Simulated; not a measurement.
# CdTe: the cost of one run

Method: DFT PBE+D3(BJ), scalar-relativistic, plane waves, PAW.

3 further runs of the same task are left out: 2 that didn't finish, 1 set aside as unsound or not needed.

## 1. The structure to begin with

The structure is trigonal, space group P3m1 (No. 156). The conventional cell has a = 4.678 Å, b = 4.678 Å, c = 28.000 Å, α = 90.00°, β = 90.00°, γ = 120.00°. Cd (site symmetry 3m) has 3 Te at 2.75 Å as nearest neighbours. Te (site symmetry 3m) has 3 Cd at 2.75 Å as nearest neighbours.

Structure file:

```cif
data_structure
_symmetry_space_group_name_H-M 'P 1'
_symmetry_Int_Tables_number 1
_cell_length_a 4.6781
_cell_length_b 4.6781
_cell_length_c 28.0000
_cell_angle_alpha 90.000
_cell_angle_beta 90.000
_cell_angle_gamma 120.000
_cell_volume 530.67
loop_
_atom_site_label
_atom_site_type_symbol
_atom_site_fract_x
_atom_site_fract_y
_atom_site_fract_z
_atom_site_occupancy
Cd1 Cd 0.33333 0.66667 0.50959 1
Te1 Te 0.66667 0.33333 0.49041 1
```

The sheet was relaxed beforehand at this level: -15235.1403 eV a cell, gap on the mesh 1.29 eV, ionisation potential 5.00 eV (top face), 5.75 eV (bottom face), electron affinity 3.70 eV (top face), 4.46 eV (bottom face).

## 2. Bands, density of states and charges of the sheet

The sheet is isolated along c: the input cuts the Coulomb interaction between periodic copies.

The input, input.yaml:

```yaml
crystal:
  lattice:
    - [4.6780614863, 0.0, 0.0]
    - [-2.3390307431, 4.0513200876, 0.0]
    - [0.0, 0.0, 28.0]
  atoms:
    - { symbol: Cd, position: [0.3333333333, 0.6666666667, 0.5095858514] }
    - { symbol: Te, position: [0.6666666667, 0.3333333333, 0.4904141486] }
  periodic: [true, true, false]
basis:
  ecutwfc: 420
kpoints:
  mp_grid: { grid: [6, 6, 1] }
  band_path:
    path:
      - [0, 0, 0]
      - [0.5, 0, 0]
      - [0.3333333333333, 0.3333333333333, 0]
      - [0, 0, 0]
    npoints: 16
hamiltonian:
  xc: pbe
  dispersion: d3bj
scf:
  occupations: { method: gaussian, width: 0.02 }
output:
  forces: true
  stress: true
  eigenvalues: true
  populations: true
  dos: { projected: true, de: 0.02, nscf_kmesh: { grid: [12, 12, 1] } }
  bader: true
  write_density: true
  write_potential: true
  elf: true
  volumetric_format: npy
```

Command:

```bash
dft run input.yaml --threads 1 --pin off --max-ram 2560MiB --backend cpu --events-out ev --progress --plain --runs-dir out
```

Q: Estimate wall time and peak memory on 1 thread of Arm Neoverse V1, shared host.

About 71 s, with a peak of 0.69 GiB.
